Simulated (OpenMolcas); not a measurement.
# C2H5AlO (SMILES [CH3][Al]1[CH2][O]1): a chain of runs, part 2 of 3

OpenMolcas 26.06.

### Step 5. An energy scan at SC-NEVPT2(2,2)/ANO-R1 (sfX2C, RICD fitting, pt2 variant SC-NEVPT2) (run 4)

The input, step4.inp:

```
>>> COPY $CurrDir/step2.RasOrb $Project.RasOrb
>>> ForEach K in (1, 2, 3, 4, 5, 6, 7, 8, 9)
&GATEWAY
Coord
$CurrDir/point$K.xyz
Basis
ANO-R1
Group
NoSym
RICD
&SEWARD
&RASSCF
FileOrb
$Project.RasOrb
Spin
1
Nactel
2 0 0
Inactive
18
Ras2
2
OrbListing
Nothing
OrbAppear
Compact
&CASPT2
SC-NEVPT2
Frozen
8
>>> EndDo
```

Started as:

```sh
$ export MOLCAS_MEM=1860
$ pymolcas step4.inp > step4.log
```

The program printed:

```text
--- Start Module: gateway ---

                                              &GATEWAY

                       available to each process: 1.9 GB of memory, 1 thread

++    Symmetry information:
      ---------------------

                    Character Table for C1

                             E
                    a        1  x, y, xy, Rz, z, xz, Ry, yz, Rx, I
--

++    Basis set information:
      ----------------------

      Basis set label: C.ANO-R...3S2P1D.

      Electronic valence basis set:
      ------------------
      Associated Effective Charge   6.000000 au
      Associated Actual Charge      6.000000 au
      Nuclear Model: Finite nucleus - Gaussian distribution
        Gaussian exponent, Xi/bohr**(-2):  6.80775E+08

      Shell  nPrim  nBasis  Cartesian Spherical Contaminant
         s      12       3        X
         p       7       2        X
         d       3       1                 X

      Basis set label: AL.ANO-R...4S3P1D.

      Electronic valence basis set:
      ------------------
      Associated Effective Charge  13.000000 au
      Associated Actual Charge     13.000000 au
      Nuclear Model: Finite nucleus - Gaussian distribution
        Gaussian exponent, Xi/bohr**(-2):  4.43360E+08

      Shell  nPrim  nBasis  Cartesian Spherical Contaminant
         s      16       4        X
         p      11       3        X
         d       7       1                 X

      Basis set label: C.ANO-R...3S2P1D.

      Electronic valence basis set:
      ------------------
      Associated Effective Charge   6.000000 au
      Associated Actual Charge      6.000000 au
      Nuclear Model: Finite nucleus - Gaussian distribution
        Gaussian exponent, Xi/bohr**(-2):  6.80775E+08

      Shell  nPrim  nBasis  Cartesian Spherical Contaminant
         s      12       3        X
         p       7       2        X
         d       3       1                 X

      Basis set label: O.ANO-R...3S2P1D.

      Electronic valence basis set:
      ------------------
      Associated Effective Charge   8.000000 au
      Associated Actual Charge      8.000000 au
      Nuclear Model: Finite nucleus - Gaussian distribution
        Gaussian exponent, Xi/bohr**(-2):  5.86314E+08

      Shell  nPrim  nBasis  Cartesian Spherical Contaminant
         s      13       3        X
         p       8       2        X
         d       4       1                 X

      Basis set label: H.ANO-R...2S1P.

      Electronic valence basis set:
      ------------------
      Associated Effective Charge   1.000000 au
      Associated Actual Charge      1.000000 au
      Nuclear Model: Finite nucleus - Gaussian distribution
        Gaussian exponent, Xi/bohr**(-2):  2.12482E+09

      Shell  nPrim  nBasis  Cartesian Spherical Contaminant
         s       7       2        X
         p       4       1        X
--

++    Molecular structure info:
      -------------------------

                    ************************************************
                    **** Cartesian Coordinates / bohr, angstrom ****
                    ************************************************

     Center  Label                x              y              z                     x              y              z
        1      C1              -1.133762       2.542884      -2.192885             -0.599961       1.345636      -1.160425
        2      AL2              0.230998      -0.096875      -0.065621              0.122239      -0.051264      -0.034725
        3      C3               1.416612      -2.371160       2.400661              0.749639      -1.254764       1.270375
[... 5 lines of this table left out ...]
        9      H9               3.258151      -2.214691       3.314343              1.724139      -1.171964       1.753875

                    ***************************************
                    *    InterNuclear Distances / bohr    *
                    ***************************************

               1 C1            2 AL2           3 C3            4 O4            5 H5            6 H6
    1 C1       0.000000
    2 AL2      3.654607        0.000000
    3 C3       7.193949        3.558174        0.000000
    4 O4       6.459104        3.226019        2.812493        0.000000
[... 4 lines of this table left out ...]
    9 H9       8.500175        5.007290        2.061689        4.072240        9.166796        9.211989

               7 H7            8 H8            9 H9
    7 H7       0.000000
    8 H8       9.122244        0.000000
    9 H9       9.778967        3.392843        0.000000

                    *******************************************
                    *    InterNuclear Distances / angstrom    *
                    *******************************************

               1 C1            2 AL2           3 C3            4 O4            5 H5            6 H6
    1 C1       0.000000
    2 AL2      1.933935        0.000000
    3 C3       3.806874        1.882904        0.000000
    4 O4       3.418010        1.707136        1.488307        0.000000
[... 4 lines of this table left out ...]
    9 H9       4.498099        2.649744        1.090999        2.154937        4.850860        4.874775

               7 H7            8 H8            9 H9
    7 H7       0.000000
    8 H8       4.827283        0.000000
    9 H9       5.174807        1.795415        0.000000

[... 138 lines left out ...]
                                         RASSCF iterations: Energy and convergence statistics
[... 22 lines left out ...]
      conf/sym  11     Coeff  Weight
[... 24 lines left out ...]
      Final state energy(ies):
[... 88 lines left out ...]
      Spin density orbitals for root   1 are written to the SPDORB.1 file
[... 93 lines left out ...]
      Reference energy:        -395.9371296247
[... 16 lines left out ...]
      Total energy:            -396.4573520129
[... 309 lines left out ...]
      Convergence after 11 iterations
[... 16 lines left out ...]
      Natural orbitals and occupation numbers for root  1
[... 23 lines left out ...]
::    RASSCF root number  1 Total energy:   -395.94839826
[... 97 lines left out ...]
 ###    WARNING: User changed nr of frozen orbitals.                         ###
[... 84 lines left out ...]
      Total energy:            -396.4684372474
[... 15 lines left out ...]
      Reference weight:           0.84676
[... 315 lines left out ...]
      Note: transformation to natural orbitals
[... 12 lines left out ...]
      *                                                    Final results                                                     *
[... 20 lines left out ...]
      Von Neumann Entropy (Root   1) =  0.09243
[... 142 lines left out ...]
      Imaginary shift                            0.00
[... 40 lines left out ...]
      Reference weight:           0.84612
[... 27 lines left out ...]
::    SC-NEVPT2 Root  1     Total energy:   -396.46383207
[... 304 lines left out ...]
      printout of CI-coefficients larger than  0.05 for root  1
[... 12 lines left out ...]
++    Final optimization conditions:
[... 46 lines left out ...]
      Dipole Moment (debye):
[... 131 lines left out ...]
 Compute H0 matrices for state    1
[... 29 lines left out ...]
  FINAL SC-NEVPT2 RESULT:
[... 235 lines left out ...]
      Nuclear repulsion energy =  144.01684133
[... 90 lines left out ...]
      energy=    -395.890203
[... 15 lines left out ...]
      RASSCF energy for state  1                   -395.89020294
[... 97 lines left out ...]
      Natural orbitals for root   1 are written to the RASORB.1 file
[... 92 lines left out ...]
  FINAL PC-NEVPT2 RESULT:
[... 15 lines left out ...]
      Reference energy:        -395.8902029357
[... 300 lines left out ...]
                                         RASSCF iterations: Energy and convergence statistics
[... 22 lines left out ...]
      conf/sym  11     Coeff  Weight
[... 24 lines left out ...]
      Final state energy(ies):
[... 88 lines left out ...]
      Spin density orbitals for root   1 are written to the SPDORB.1 file
[... 93 lines left out ...]
      Reference energy:        -395.8516060676
[... 16 lines left out ...]
      Total energy:            -396.3654289639
[... 307 lines left out ...]
      Convergence after 12 iterations
[... 16 lines left out ...]
      Natural orbitals and occupation numbers for root  1
[... 23 lines left out ...]
::    RASSCF root number  1 Total energy:   -395.81879032
[... 97 lines left out ...]
 ###    WARNING: User changed nr of frozen orbitals.                         ###
[... 84 lines left out ...]
      Total energy:            -396.3292770830
[... 15 lines left out ...]
      Reference weight:           0.84614
[... 313 lines left out ...]
      Note: transformation to natural orbitals
[... 12 lines left out ...]
      *                                                    Final results                                                     *
[... 20 lines left out ...]
      Von Neumann Entropy (Root   1) =  0.82763
[... 142 lines left out ...]
      Imaginary shift                            0.00
[... 40 lines left out ...]
      Reference weight:           0.84711
[... 27 lines left out ...]
::    SC-NEVPT2 Root  1     Total energy:   -396.30349649
[... 302 lines left out ...]
      printout of CI-coefficients larger than  0.05 for root  1
[... 12 lines left out ...]
++    Final optimization conditions:
[... 46 lines left out ...]
      Dipole Moment (debye):
[... 11 lines left out ...]
      LoProp population analysis for root number:  1
      -----------------------------------------------

++    LoProp analysis:
      ----------------

++    Static properties:
      ------------------

      LoProp Charges per center

                   C1       AL2      C3       O4       H5       H6       H7       H8       H9
      Nuclear      6.0000  13.0000   6.0000   8.0000   1.0000   1.0000   1.0000   1.0000   1.0000
      Electronic  -6.7195 -12.0982  -6.5530  -8.6238  -1.0124  -0.7384  -0.7422  -0.7564  -0.7561

      Total       -0.7195   0.9018  -0.5530  -0.6238  -0.0124   0.2616   0.2578   0.2436   0.2439
--

      Natural Bond Order analysis for root number:  1

++    Natural Bond Order analysis
      ---------------------------
      Based on LoProp computed density
      -------------------------------------------------------------------------------------
      Atom A       Atom B       Bond Order
      -------------------------------------------------------------------------------------
      NBO located      1.000 non-bonded electrons on atom C1
      NBO located      0.967 non-bonded electrons on atom C1
      NBO located      0.990 non-bonded electrons on atom AL2
      NBO located      1.000 non-bonded electrons on atom AL2
      NBO located      0.997 non-bonded electrons on atom AL2
      NBO located      0.999 non-bonded electrons on atom AL2
      NBO located      0.999 non-bonded electrons on atom AL2
      NBO located      0.999 non-bonded electrons on atom C3
      NBO located      0.938 non-bonded electrons on atom C3
      NBO located      0.999 non-bonded electrons on atom O4
      NBO located      0.914 non-bonded electrons on atom O4
      The remaining   10.506 electrons are to be considered as diffuse
--

--

      Average orbitals are written to the RASORB file
      Natural orbitals for root   1 are written to the RASORB.1 file
      Spin density orbitals for root   1 are written to the SPDORB.1 file

--- Stop Module: rasscf /rc=_RC_ALL_IS_WELL_ ---
--- Module rasscf spent 1 second ---

--- Start Module: caspt2 ---

                                              &CASPT2

                       available to each process: 1.9 GB of memory, 1 thread

 ###############################################################################
 ###    WARNING: User changed nr of frozen orbitals.                         ###
 ###############################################################################

++    Wave function specifications:
      -----------------------------

      Number of closed shell electrons          20
      Number of electrons in active shells       2
      Max number of holes in RAS1 space          0
      Max number of electrons in RAS3 space      0
      Number of inactive orbitals               10
      Number of active orbitals                  2
      Number of secondary orbitals              65
      Spin quantum number                      0.0
      State symmetry                             1
      Number of CSFs                             3
      Number of CASSCF root(s) available         1
      NEVPT2 state passed to geometry opt.       1
      A file JOBMIX will be created
      This is a CASSCF or RASSCF reference function
--

++    Orbital specifications:
      -----------------------

      Symmetry species                           1
                                                 a
      Frozen orbitals                            8
      Inactive orbitals                         10
      Active orbitals                            2
      Secondary orbitals                        65
      Deleted orbitals                           0
      Number of basis functions                 85
--

++    NEVPT2 specifications:
      ----------------------

      Type of calculation                        SS-NEVPT2
      Internal contraction for energies          partially and strongly contracted
                                                 (PC-NEVPT2 and SC-NEVPT2)
      Denominator threshold for SC-NEVPT2        1.00E-09
      Fock operator                              state-specific
      0th-order Hamiltonian                      DYALL
      IPEA shift                                 0.00
      Real shift                                 0.00
      Imaginary shift                            0.00
      The input orbitals will be transformed to quasi-canonical
--

--------------------------------------------------------------------------------
 Estimated memory requirements:
  POLY3 :                   250070
  RHS:                      509666
  SIGMA :                   485950
  PRPCTL:                        0
 Available workspace:    232485612

++ NEVPT2 computation for group   1

********************************************************************************
 Multi-State initialization phase begins for group   1
--------------------------------------------------------------------------------
********************************************************************************
 Compute H0 matrices for state    1
--------------------------------------------------------------------------------
--------------------------------------------------------------------------------
 H0 matrices have been computed.

********************************************************************************
  NEVPT2 EQUATION SOLUTION
--------------------------------------------------------------------------------

  Total nr of NEVPT2 parameters:
   Before reduction:      323600
   After  reduction:      314025

 Variance of |WF0>:       1.7332933985
-----------------------------------------------------------------------------------------------------------------------------

  FINAL PC-NEVPT2 RESULT:

      Reference energy:        -395.7863039879
      E2 (Non-variational):      -0.5054902952
      E2 (Variational):          -0.5054902952
      Total energy:            -396.2917942831
      Residual norm:              0.0000000000
      Reference weight:           0.84787

      Contributions to the PC-NEVPT2 correlation energy
      Active & Virtual Only:         -0.0001561666
      One Inactive Excited:          -0.0382453436
      Two Inactive Excited:          -0.4670887850

  FINAL SC-NEVPT2 RESULT:

      Reference energy:        -395.7863039879
      E2 (Non-variational):      -0.5054429556
      E2 (Variational):          -0.5054429556
      Total energy:            -396.2917469435
      Residual norm:              0.0000000000
      Reference weight:           0.84798

      Contributions to the SC-NEVPT2 correlation energy
      Active & Virtual only:         -0.0001561968
      One Inactive Excited:          -0.0381988395
      Two Inactive Excited:          -0.4670879193

   (Skip denominator check etc. with SC-NEVPT2 wavefunction)

   (Skipping property calculation,
    use PROP keyword to activate)
--

  Total SC-NEVPT2 energies:
::    SC-NEVPT2 Root  1     Total energy:   -396.29174694

  A NEW JOBIPH FILE NAMED 'JOBMIX' IS PREPARED.
********************************************************************************
--- Stop Module: caspt2 /rc=_RC_ALL_IS_WELL_ ---

>>> END FOREACH

.##################.
.# Happy landing! #.
.##################.

    Timing: Wall=38.49 User=34.26 System=3.84
```

Run time: 39 s. Hardware: 1 thread of Intel Xeon 6975P-C (Granite Rapids), shared host; peak memory 0.085 GiB.

The scan, from its lowest point:

| H5–C1 (Å) | energy (kJ/mol) |
| --- | --- |
| 0.984 | 29.0 |
| 1.093 | 0.0 |
| 1.202 | 12.0 |
| 1.366 | 66.8 |
| 1.585 | 161.2 |
| 1.858 | 270.3 |
| 2.186 | 365.5 |
| 2.624 | 432.9 |
| 3.279 | 463.8 |

(Part 2 of 3 ends here.)
